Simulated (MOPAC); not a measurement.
# TaNHF3 (SMILES [NH]=[Ta]([F])([F])[F]) at PM7

Aim: the electrostatic solvation energy at fixed shape (COSMO, chloroform) of TaNHF3 at PM7, from 2 runs. 

The calculation is run with MOPAC 23.2.5.

9 further runs of the same task are left out: 2 that didn't finish, 7 set aside as unsound or not needed.

### 1 The system as given

The species is TaNHF3 (6 atoms), meant as a singlet with charge 0. As SMILES, `[NH]=[Ta]([F])([F])[F]`. Geometry: relaxed at PBE0-D4/def2-TZVP.

Bond lengths: N1–Ta2 1.752 Å, Ta2–F3 1.875 Å, Ta2–F4 1.875 Å, Ta2–F5 1.875 Å, N1–H6 1.006 Å. Angles: N1–Ta2–F3 108.4°, N1–Ta2–F4 108.4°, N1–Ta2–F5 108.4°, F3–Ta2–F4 110.6°, F3–Ta2–F5 110.6°, F4–Ta2–F5 110.5°, Ta2–N1–H6 179.9°.

### 2 The charge distribution at PM7

job.mop reads:

```
DISP 1SCF PI DENSITY DISP PM7 AUX(PRECISION=9) THREADS=1
F3HNTa, PM7

N
Ta 1 r2
F 2 r3 1 a3
F 2 r4 1 a4 3 d4
F 2 r5 1 a5 4 d5
H 1 r6 4 a6 2 d6

r2 1.751991
r3 1.874681
a3 108.366330
r4 1.874631
a4 108.362760
d4 120.005070
r5 1.874612
a5 108.368270
d5 119.990210
r6 1.005539
a6 142.805350
d6 179.884650
```

Started as:

```bash
$ mopac job.mop
```

job.out:

```text
MOPAC v23.2.5
PM7 CALCULATION RESULTS
[...]
           Empirical Formula: H N Ta F3  =     6 atoms
      MOLECULAR POINT GROUP   :   C3v
[...]
     SCF FIELD WAS ACHIEVED
[...]
                              SUM =       -296.28616 KCAL/MOL = FINAL HEAT OF FORMATION
          TOTAL ENERGY            =      -1719.25446 EV
          ELECTRONIC ENERGY       =      -3641.30272 EV
          CORE-CORE REPULSION     =       1922.04826 EV
          COSMO AREA              =        111.95 SQUARE ANGSTROMS
          COSMO VOLUME            =         99.88 CUBIC ANGSTROMS
          IONIZATION POTENTIAL    =         10.659461 EV
          HOMO LUMO ENERGIES (EV) =        -10.659 -0.966
          NO. OF FILLED LEVELS    =         16
          MOLECULAR WEIGHT        =        252.9577         POINT GROUP:  C3v
[...]
                             CARTESIAN COORDINATES
   1    N        0.000000000     0.000000000     0.000000000
   2   Ta        1.751991000     0.000000000     0.000000000
   3    F        2.342686811     1.779187261     0.000000000
   4    F        2.342560200    -0.889724645     1.540733417
   5    F        2.342725309    -0.889677811    -1.540674047
   6    H       -1.005538180    -0.000865741    -0.000948009
           Empirical Formula: H N Ta F3  =     6 atoms
      MOLECULAR POINT GROUP   :   C3v
[...]
              NET ATOMIC CHARGES AND DIPOLE CONTRIBUTIONS
  ATOM NO.   TYPE          CHARGE      No. of ELECS.   s-Pop       p-Pop       d-Pop
    1          N          -0.396074        5.3961     1.59281     3.80327
    2         Ta           1.128716        3.8713     0.57550     0.04165     3.25414
    3          F          -0.356496        7.3565     1.93689     5.41960
    4          F          -0.356438        7.3564     1.93689     5.41955
    5          F          -0.356435        7.3564     1.93689     5.41955
    6          H           0.336727        0.6633     0.66327
 DIPOLE           X         Y         Z       TOTAL
 POINT-CHG.    -4.161    -0.002    -0.002     4.161
 HYBRID         0.212    -0.000    -0.001     0.212
 SUM           -3.949    -0.002    -0.002     3.949
[...]
 * JOB ENDED NORMALLY *
[...]
```

Wall time 0.22 s (1 thread of AMD EPYC 9R14 (Zen 4), shared host).

Atomic charges (e):

```tsv
atom	program's own
N1	-0.396
Ta2	+1.129
F3	-0.356
F4	-0.356
F5	-0.356
H6	+0.337
```

### 3 The charge distribution at PM7 (COSMO chloroform)

run.mop reads:

```
PM7 SINGLET PI EPS=4.71 DISP 1SCF DENSITY DISP AUX(PRECISION=9) THREADS=1
F3HNTa properties

N
Ta 1 r2
F 2 r3 1 a3
F 2 r4 1 a4 3 d4
F 2 r5 1 a5 4 d5
H 1 r6 4 a6 2 d6

r2 1.751991
r3 1.874681
a3 108.366330
r4 1.874631
a4 108.362760
d4 120.005070
r5 1.874612
a5 108.368270
d5 119.990210
r6 1.005539
a6 142.805350
d6 179.884650
```

Started as:

```bash
$ mopac run.mop
```

run.out:

```text
MOPAC v23.2.5
PM7 CALCULATION RESULTS
[...]
           Empirical Formula: H N Ta F3  =     6 atoms
      MOLECULAR POINT GROUP   :   C3v
[...]
     SCF FIELD WAS ACHIEVED
[...]
                              SUM =       -303.37566 KCAL/MOL = FINAL HEAT OF FORMATION
          VAN DER WAALS AREA      =        111.95 SQUARE ANGSTROMS
          TOTAL ENERGY            =      -1719.56189 EV
          ELECTRONIC ENERGY       =      -1823.34361 EV
          CORE-CORE REPULSION     =        103.78172 EV
          DIELECTRIC ENERGY       =         -0.37729 EV
          COSMO AREA              =        111.95 SQUARE ANGSTROMS
          COSMO VOLUME            =         99.88 CUBIC ANGSTROMS
          IONIZATION POTENTIAL    =         10.442732 EV
          HOMO LUMO ENERGIES (EV) =        -10.443 -0.785
          NO. OF FILLED LEVELS    =         16
[...]
                             CARTESIAN COORDINATES
   1    N        0.000000000     0.000000000     0.000000000
   2   Ta        1.751991000     0.000000000     0.000000000
   3    F        2.342686811     1.779187261     0.000000000
   4    F        2.342560200    -0.889724645     1.540733417
   5    F        2.342725309    -0.889677811    -1.540674047
   6    H       -1.005538180    -0.000865741    -0.000948009
           Empirical Formula: H N Ta F3  =     6 atoms
      MOLECULAR POINT GROUP   :   C3v
[...]
              NET ATOMIC CHARGES AND DIPOLE CONTRIBUTIONS
  ATOM NO.   TYPE          CHARGE      No. of ELECS.   s-Pop       p-Pop       d-Pop
    1          N          -0.312787        5.3128     1.58499     3.72780
    2         Ta           1.114869        3.8851     0.57367     0.04156     3.26991
    3          F          -0.392793        7.3928     1.93678     5.45601
    4          F          -0.389208        7.3892     1.93680     5.45240
    5          F          -0.389081        7.3891     1.93680     5.45228
    6          H           0.369001        0.6310     0.63100
 DIPOLE           X         Y         Z       TOTAL
 POINT-CHG.    -5.578    -0.032    -0.003     5.578
 HYBRID         0.334     0.002    -0.001     0.334
 SUM           -5.244    -0.030    -0.003     5.244
[...]
 * JOB ENDED NORMALLY *
[...]
```

It took 0.22 s on 1 thread of AMD EPYC 9R14 (Zen 4), shared host.

Atomic charges (e):

```tsv
atom	program's own
N1	-0.313
Ta2	+1.115
F3	-0.393
F4	-0.389
F5	-0.389
H6	+0.369
```

### 4 What came out

Level: PM7.

| quantity | value |
| --- | --- |
| gas phase: total energy | -63.18144 Eh |
| gas phase: dipole moment | 3.95 D |
| gas phase: HOMO energy | -10.66 eV |
| gas phase: LUMO energy | -0.97 eV |
| gas phase: HOMO–LUMO gap | 9.69 eV |
| gas phase: dispersion energy | -1.15 kJ/mol |
| gas phase: heat of formation | -296.3 kcal/mol |
| COSMO, chloroform: total energy | -63.19273 Eh |
| COSMO, chloroform: dipole moment | 5.24 D |
| COSMO, chloroform: HOMO energy | -10.44 eV |
| COSMO, chloroform: LUMO energy | -0.79 eV |
| COSMO, chloroform: HOMO–LUMO gap | 9.66 eV |
| COSMO, chloroform: dispersion energy | -1.15 kJ/mol |
| COSMO, chloroform: heat of formation | -303.4 kcal/mol |
| energy change from gas to solvent at fixed shape | -0.307 eV |

The solvent model (COSMO, chloroform) lowers the energy by 0.31 eV (−29.7 kJ/mol) at the same shape. It holds the electrostatic part alone, without cavity or dispersion terms.
